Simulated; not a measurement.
**PF6−: geometry and frequencies at several levels**

Aim: geometry and frequencies at several levels, for PF6−, with the cost of each level. Charge -1.

Method: the levels named in each step.

### Step 1. The structure to begin with

Bond lengths: F1–P2 1.629 Å, P2–F3 1.629 Å, P2–F4 1.629 Å, P2–F5 1.629 Å, P2–F6 1.629 Å, P2–F7 1.629 Å. Angles (14 of 15 angles, heavy atoms first): F1–P2–F3 90.0°, F1–P2–F4 180.0°, F1–P2–F5 90.0°, F1–P2–F6 90.0°, F1–P2–F7 90.0°, F3–P2–F4 90.0°, F3–P2–F5 180.0°, F3–P2–F6 90.0°, F3–P2–F7 90.0°, F4–P2–F5 90.0°, F4–P2–F6 90.0°, F4–P2–F7 90.0°, F5–P2–F6 90.0°, F5–P2–F7 90.0°.

Coordinates:

```xyz
7

F     1.3935   -0.6952    0.4779
P     0.0000    0.0001    0.0000
F     0.3881    1.3483    0.8275
F    -1.3935    0.6952   -0.4779
F    -0.3890   -1.3483   -0.8271
F     0.7491    0.5939   -1.3189
F    -0.7486   -0.5937    1.3193
```

### Step 2. A rough first relaxation, PBE-D4/def2-SVPD

This run stands in another session on the same molecule. It ended at:

```xyz
7

F     1.4260   -0.7113    0.4893
P    -0.0001    0.0000    0.0001
F     0.3976    1.3798    0.8469
F    -1.4261    0.7113   -0.4892
F    -0.3978   -1.3797   -0.8466
F     0.7662    0.6077   -1.3499
F    -0.7663   -0.6076    1.3501
```

### Step 3. Relaxation, HF/STO-3G

File input.yaml:

```yaml
crystal:
  periodic: [false, false, false]
  atoms:
    - { symbol: F, position_ang: [1.42595469, -0.71125069, 0.48933716] }
    - { symbol: P, position_ang: [-6.819e-05, 3.325e-05, 0.00011489] }
    - { symbol: F, position_ang: [0.39759655, 1.3797676, 0.84686401] }
    - { symbol: F, position_ang: [-1.42607399, 0.71130625, -0.48916015] }
    - { symbol: F, position_ang: [-0.39778905, -1.37969714, -0.84662577] }
    - { symbol: F, position_ang: [0.76619787, 0.60765096, -1.34986339] }
    - { symbol: F, position_ang: [-0.76627789, -0.60760022, 1.35011327] }
total_charge: -1
basis:
  gaussian: { orbitals: STO-3G }
hamiltonian:
  xc: hf
relax:
  f_tol: 0.002
  max_steps: 150
```

On the command line:

```sh
$ dft run input.yaml --threads 4 --pin off --max-ram 10240MiB --backend cpu --events-out ev --progress --plain --runs-dir out
```

Log, shortened:

```text
Warning: RAYON_NUM_THREADS=4 ignored (pool sized by the plan → 4); use --threads N
[...]
Functional definition: HF
[...]
587 factors; integrals over basis functions are off by at most 2.9e-6 eV
[...]
mean field -25168.84574410 eV, -924.9380210393 hartree, gradient 8.0e-5 eV, S^2 0.000000; 0 other end points of the search recorded, 0 dependent functions left out
[...]
reference -25168.84574410 eV, -924.9380210393 hartree; 35, 35 occupied and 4, 4 virtual orbitals, 587 factors
relax step   1: F+E_penalty+E_count = -25168.84574410 eV  Δ(F+E_penalty+E_count) = +0.000e0 eV  max|allowed force component| = 9.186e-1 eV/Å  Δτ_max = 0.0000 Å  (19 SCF iters, accepted)
[...]
relax step   4: F+E_penalty+E_count = -25168.93455453 eV  Δ(F+E_penalty+E_count) = -3.108e-5 eV  max|allowed force component| = 6.246e-3 eV/Å  Δτ_max = 0.0007 Å  (20 SCF iters, accepted)
[...]
relax step   5: F+E_penalty+E_count = -25168.93455841 eV  Δ(F+E_penalty+E_count) = -3.874e-6 eV  max|allowed force component| = 2.062e-5 eV/Å  Δτ_max = 0.0002 Å  (20 SCF iters, accepted)
587 factors; integrals over basis functions are off by at most 3.1e-6 eV
[...]
mean field -25168.93455841 eV, -924.9412849049 hartree, gradient 7.1e-6 eV, S^2 0.000000; 1 other end points of the search recorded, 0 dependent functions left out
[...]
reference -25168.93455841 eV, -924.9412849049 hartree; 35, 35 occupied and 4, 4 virtual orbitals, 587 factors
Total energy: -25168.93455841 eV, -924.9412849049 hartree
Atom 0 at     1.402890    -0.699749     0.481444 Å, force    -0.000004     0.000002     0.000015 eV/Å
Atom 1 at    -0.000066     0.000030     0.000111 Å, force     0.000002    -0.000002    -0.000002 eV/Å
Atom 2 at     0.391191     1.357454     0.833162 Å, force     0.000021    -0.000003    -0.000005 eV/Å
Atom 3 at    -1.403020     0.699809    -0.481225 Å, force    -0.000004     0.000001     0.000014 eV/Å
Atom 4 at    -0.391329    -1.357393    -0.832938 Å, force     0.000020    -0.000002    -0.000005 eV/Å
Atom 5 at     0.753786     0.597831    -1.328044 Å, force    -0.000017     0.000002    -0.000009 eV/Å
Atom 6 at    -0.753912    -0.597772     1.328270 Å, force    -0.000017     0.000003    -0.000008 eV/Å
Dipole moment:    -0.000000     0.000000     0.000000 e Å
```

Run time: 11 s. Hardware: 4 threads of AMD EPYC (Zen 3), shared host; peak memory 0.1 GiB.

Step by step:

```csv
step,E - E(step 1) (eV),largest force component (eV/Å)
1,0.0000,0.9186
2,-0.0682,0.4528
3,-0.0888,0.0191
4,-0.0888,0.0062
5,-0.0888,0.0000
```

Step 1 is the start.

Before: Bond lengths: F1–P2 1.667 Å, P2–F3 1.667 Å, P2–F4 1.667 Å, P2–F5 1.667 Å, P2–F6 1.667 Å, P2–F7 1.667 Å. Angles (14 of 15 angles, heavy atoms first): F1–P2–F3 90.0°, F1–P2–F4 180.0°, F1–P2–F5 90.0°, F1–P2–F6 90.0°, F1–P2–F7 90.0°, F3–P2–F4 90.0°, F3–P2–F5 180.0°, F3–P2–F6 90.0°, F3–P2–F7 90.0°, F4–P2–F5 90.0°, F4–P2–F6 90.0°, F4–P2–F7 90.0°, F5–P2–F6 90.0°, F5–P2–F7 90.0°.

After: Bond lengths: F1–P2 1.640 Å, P2–F3 1.640 Å, P2–F4 1.640 Å, P2–F5 1.640 Å, P2–F6 1.640 Å, P2–F7 1.640 Å. Angles (14 of 15 angles, heavy atoms first): F1–P2–F3 90.0°, F1–P2–F4 180.0°, F1–P2–F5 90.0°, F1–P2–F6 90.0°, F1–P2–F7 90.0°, F3–P2–F4 90.0°, F3–P2–F5 180.0°, F3–P2–F6 90.0°, F3–P2–F7 90.0°, F4–P2–F5 90.0°, F4–P2–F6 90.0°, F4–P2–F7 90.0°, F5–P2–F6 90.0°, F5–P2–F7 90.0°.

### Step 4. Frequencies, HF/STO-3G

File input.yaml:

```yaml
crystal:
  periodic: [false, false, false]
  atoms:
    - { symbol: F, position_ang: [1.40288981, -0.69974898, 0.48144378] }
    - { symbol: P, position_ang: [-6.575e-05, 3.002e-05, 0.00011148] }
    - { symbol: F, position_ang: [0.39119132, 1.35745416, 0.83316207] }
    - { symbol: F, position_ang: [-1.40301988, 0.69980865, -0.48122548] }
    - { symbol: F, position_ang: [-0.39132946, -1.35739319, -0.83293755] }
    - { symbol: F, position_ang: [0.75378614, 0.59783112, -1.32804398] }
    - { symbol: F, position_ang: [-0.7539122, -0.59777176, 1.3282697] }
total_charge: -1
basis:
  gaussian: { orbitals: STO-3G }
hamiltonian:
  xc: hf
phonons: {}
```

On the command line:

```sh
$ dft run input.yaml --threads 4 --pin off --max-ram 10240MiB --backend cpu --events-out ev --progress --plain --runs-dir out
```

Log, shortened:

```text
Warning: RAYON_NUM_THREADS=4 ignored (pool sized by the plan → 4); use --threads N
[...]
[... 1 set-up line as earlier in the session ...]
[...]
587 factors; integrals over basis functions are off by at most 3.8e-6 eV
[...]
mean field -25168.93455841 eV, -924.9412849051 hartree, gradient 5.8e-5 eV, S^2 0.000000; 0 other end points of the search recorded, 0 dependent functions left out
[...]
reference -25168.93455841 eV, -924.9412849051 hartree; 35, 35 occupied and 4, 4 virtual orbitals, 587 factors
[...]
587 factors; integrals over basis functions are off by at most 3.8e-6 eV
mean field -25168.93446227 eV, -924.9412813720 hartree, gradient 1.1e-6 eV, S^2 0.000000; 0 other end points of the search recorded, 0 dependent functions left out
[...]
reference -25168.93446227 eV, -924.9412813720 hartree; 35, 35 occupied and 4, 4 virtual orbitals, 587 factors
[...]
587 factors; integrals over basis functions are off by at most 3.9e-6 eV
[...]
reference -25168.93446943 eV, -924.9412816352 hartree; 35, 35 occupied and 4, 4 virtual orbitals, 587 factors
Total energy: -25168.93455841 eV, -924.9412849051 hartree
Atom 0 at     1.402890    -0.699749     0.481444 Å, force     0.000000    -0.000000     0.000000 eV/Å
Atom 1 at    -0.000066     0.000030     0.000111 Å, force     0.000001    -0.000001     0.000000 eV/Å
Atom 2 at     0.391191     1.357454     0.833162 Å, force     0.000015    -0.000007     0.000005 eV/Å
Atom 3 at    -1.403020     0.699809    -0.481225 Å, force    -0.000000     0.000000    -0.000000 eV/Å
Atom 4 at    -0.391329    -1.357393    -0.832938 Å, force     0.000015    -0.000008     0.000005 eV/Å
Atom 5 at     0.753786     0.597831    -1.328044 Å, force    -0.000015     0.000008    -0.000005 eV/Å
Atom 6 at    -0.753912    -0.597772     1.328270 Å, force    -0.000015     0.000008    -0.000005 eV/Å
Dipole moment:    -0.000000     0.000000    -0.000000 e Å
Vibrations: 297.67 297.67 297.67 442.10 442.10 442.10 539.02 539.02 539.02 737.65 737.65 781.01 1115.51 1115.51 1115.51 cm⁻¹, zero-point energy 0.585155 eV
```

It took 51 s on 4 threads of AMD EPYC (Zen 3), shared host; peak memory 0.1 GiB.

Harmonic frequencies (cm⁻¹; negative: imaginary): 298, 298, 298, 442, 442, 442, 539, 539, 539, 738, 738, 781, 1116, 1116, 1116.

### Step 5. Relaxation, HF/6-31G*

File input.yaml:

```yaml
crystal:
  periodic: [false, false, false]
  atoms:
    - { symbol: F, position_ang: [1.42595469, -0.71125069, 0.48933716] }
    - { symbol: P, position_ang: [-6.819e-05, 3.325e-05, 0.00011489] }
    - { symbol: F, position_ang: [0.39759655, 1.3797676, 0.84686401] }
    - { symbol: F, position_ang: [-1.42607399, 0.71130625, -0.48916015] }
    - { symbol: F, position_ang: [-0.39778905, -1.37969714, -0.84662577] }
    - { symbol: F, position_ang: [0.76619787, 0.60765096, -1.34986339] }
    - { symbol: F, position_ang: [-0.76627789, -0.60760022, 1.35011327] }
total_charge: -1
basis:
  gaussian: { orbitals: "6-31G*" }
hamiltonian:
  xc: hf
relax:
  f_tol: 0.002
  max_steps: 150
```

On the command line:

```sh
$ dft run input.yaml --threads 4 --pin off --max-ram 10240MiB --backend cpu --events-out ev --progress --plain --runs-dir out
```

Log, shortened:

```text
Warning: RAYON_NUM_THREADS=4 ignored (pool sized by the plan → 4); use --threads N
[...]
[... 1 set-up line as earlier in the session ...]
[...]
1012 factors; integrals over basis functions are off by at most 9.4e-5 eV
[...]
mean field -25513.01713065 eV, -937.5860862074 hartree, gradient 1.0e-5 eV, S^2 0.000000; 0 other end points of the search recorded, 0 dependent functions left out
[...]
reference -25513.01713065 eV, -937.5860862074 hartree; 35, 35 occupied and 74, 74 virtual orbitals, 1012 factors
relax step   1: F+E_penalty+E_count = -25513.01713065 eV  Δ(F+E_penalty+E_count) = +0.000e0 eV  max|allowed force component| = 1.993e0 eV/Å  Δτ_max = 0.0000 Å  (30 SCF iters, accepted)
[...]
relax step   4: F+E_penalty+E_count = -25513.46932907 eV  Δ(F+E_penalty+E_count) = -1.234e-3 eV  max|allowed force component| = 3.323e-3 eV/Å  Δτ_max = 0.0031 Å  (23 SCF iters, accepted)
[...]
mean field -25513.46933008 eV, -937.6027042299 hartree, gradient 2.2e-5 eV, S^2 0.000000; 1 other end points of the search recorded, 0 dependent functions left out
[...]
reference -25513.46933008 eV, -937.6027042299 hartree; 35, 35 occupied and 74, 74 virtual orbitals, 1012 factors
Total energy: -25513.46933008 eV, -937.6027042299 hartree
Atom 0 at     1.373510    -0.685095     0.471366 Å, force     0.000068    -0.000035     0.000029 eV/Å
Atom 1 at    -0.000066     0.000030     0.000111 Å, force    -0.000002     0.000003     0.000003 eV/Å
Atom 2 at     0.383000     1.329028     0.815717 Å, force     0.000029     0.000066     0.000039 eV/Å
Atom 3 at    -1.373641     0.685155    -0.471144 Å, force    -0.000071     0.000035    -0.000019 eV/Å
Atom 4 at    -0.383134    -1.328968    -0.815493 Å, force    -0.000010    -0.000069    -0.000044 eV/Å
Atom 5 at     0.737998     0.585313    -1.300232 Å, force     0.000031     0.000030    -0.000070 eV/Å
Atom 6 at    -0.738128    -0.585253     1.300456 Å, force    -0.000044    -0.000030     0.000062 eV/Å
Dipole moment:     0.000000    -0.000000    -0.000000 e Å
```

It took 20 s on 4 threads of AMD EPYC (Zen 3), shared host; peak memory 0.24 GiB.

Step by step:

```csv
step,energy from step 1 (eV),largest force component (eV/Å)
1,0.0000,1.9931
2,-0.3331,1.0790
3,-0.4510,0.1154
4,-0.4522,0.0033
5,-0.4522,0.0001
```

Step 1 is the start.

Before: Bond lengths: F1–P2 1.667 Å, P2–F3 1.667 Å, P2–F4 1.667 Å, P2–F5 1.667 Å, P2–F6 1.667 Å, P2–F7 1.667 Å. Angles (14 of 15 angles, heavy atoms first): F1–P2–F3 90.0°, F1–P2–F4 180.0°, F1–P2–F5 90.0°, F1–P2–F6 90.0°, F1–P2–F7 90.0°, F3–P2–F4 90.0°, F3–P2–F5 180.0°, F3–P2–F6 90.0°, F3–P2–F7 90.0°, F4–P2–F5 90.0°, F4–P2–F6 90.0°, F4–P2–F7 90.0°, F5–P2–F6 90.0°, F5–P2–F7 90.0°.

After: Bond lengths: F1–P2 1.606 Å, P2–F3 1.606 Å, P2–F4 1.606 Å, P2–F5 1.606 Å, P2–F6 1.606 Å, P2–F7 1.606 Å. Angles (14 of 15 angles, heavy atoms first): F1–P2–F3 90.0°, F1–P2–F4 180.0°, F1–P2–F5 90.0°, F1–P2–F6 90.0°, F1–P2–F7 90.0°, F3–P2–F4 90.0°, F3–P2–F5 180.0°, F3–P2–F6 90.0°, F3–P2–F7 90.0°, F4–P2–F5 90.0°, F4–P2–F6 90.0°, F4–P2–F7 90.0°, F5–P2–F6 90.0°, F5–P2–F7 90.0°.

### Step 6. Frequencies, HF/6-31G*

File input.yaml:

```yaml
crystal:
  periodic: [false, false, false]
  atoms:
    - { symbol: F, position_ang: [1.37351032, -0.68509487, 0.47136567] }
    - { symbol: P, position_ang: [-6.568e-05, 2.996e-05, 0.00011139] }
    - { symbol: F, position_ang: [0.38300008, 1.32902816, 0.81571682] }
    - { symbol: F, position_ang: [-1.37364126, 0.68515476, -0.4711443] }
    - { symbol: F, position_ang: [-0.38313391, -1.32896786, -0.81549339] }
    - { symbol: F, position_ang: [0.73799819, 0.58531276, -1.30023219] }
    - { symbol: F, position_ang: [-0.73812775, -0.5852529, 1.30045601] }
total_charge: -1
basis:
  gaussian: { orbitals: "6-31G*" }
hamiltonian:
  xc: hf
phonons: {}
```

On the command line:

```sh
$ dft run input.yaml --threads 4 --pin off --max-ram 10240MiB --backend cpu --events-out ev --progress --plain --runs-dir out
```

Log, shortened:

```text
Warning: RAYON_NUM_THREADS=4 ignored (pool sized by the plan → 4); use --threads N
[...]
[... 1 set-up line as earlier in the session ...]
[...]
1000 factors; integrals over basis functions are off by at most 1.2e-4 eV
[...]
mean field -25513.46921631 eV, -937.6027000487 hartree, gradient 2.3e-5 eV, S^2 0.000000; 0 other end points of the search recorded, 0 dependent functions left out
[...]
reference -25513.46921631 eV, -937.6027000487 hartree; 35, 35 occupied and 74, 74 virtual orbitals, 1000 factors
[...]
1000 factors; integrals over basis functions are off by at most 1.2e-4 eV
[...]
mean field -25513.46916222 eV, -937.6026980612 hartree, gradient 2.8e-6 eV, S^2 0.000000; 0 other end points of the search recorded, 0 dependent functions left out
[...]
reference -25513.46916222 eV, -937.6026980612 hartree; 35, 35 occupied and 74, 74 virtual orbitals, 1000 factors
[...]
1000 factors; integrals over basis functions are off by at most 1.2e-4 eV
[...]
reference -25513.46916197 eV, -937.6026980520 hartree; 35, 35 occupied and 74, 74 virtual orbitals, 1000 factors
Total energy: -25513.46921631 eV, -937.6027000487 hartree
Atom 0 at     1.373510    -0.685095     0.471366 Å, force     0.000016    -0.000008     0.000006 eV/Å
Atom 1 at    -0.000066     0.000030     0.000111 Å, force     0.000000     0.000000     0.000000 eV/Å
Atom 2 at     0.383000     1.329028     0.815717 Å, force     0.000005     0.000016     0.000010 eV/Å
Atom 3 at    -1.373641     0.685155    -0.471144 Å, force    -0.000016     0.000008    -0.000006 eV/Å
Atom 4 at    -0.383134    -1.328968    -0.815493 Å, force    -0.000005    -0.000016    -0.000010 eV/Å
Atom 5 at     0.737998     0.585313    -1.300232 Å, force     0.000009     0.000007    -0.000016 eV/Å
Atom 6 at    -0.738128    -0.585253     1.300456 Å, force    -0.000009    -0.000007     0.000016 eV/Å
Dipole moment:    -0.000000     0.000000    -0.000000 e Å
Vibrations: 323.61 323.61 323.61 490.11 490.11 490.11 587.54 587.54 587.54 643.86 643.86 799.54 990.42 990.42 990.42 cm⁻¹, zero-point energy 0.574191 eV
```

It took 24 s on 4 threads of AMD EPYC (Zen 3), shared host; peak memory 0.24 GiB.

Harmonic frequencies (cm⁻¹; negative: imaginary): 324, 324, 324, 490, 490, 490, 588, 588, 588, 644, 644, 800, 990, 990, 990.

(Part 1 of 2 ends here.)
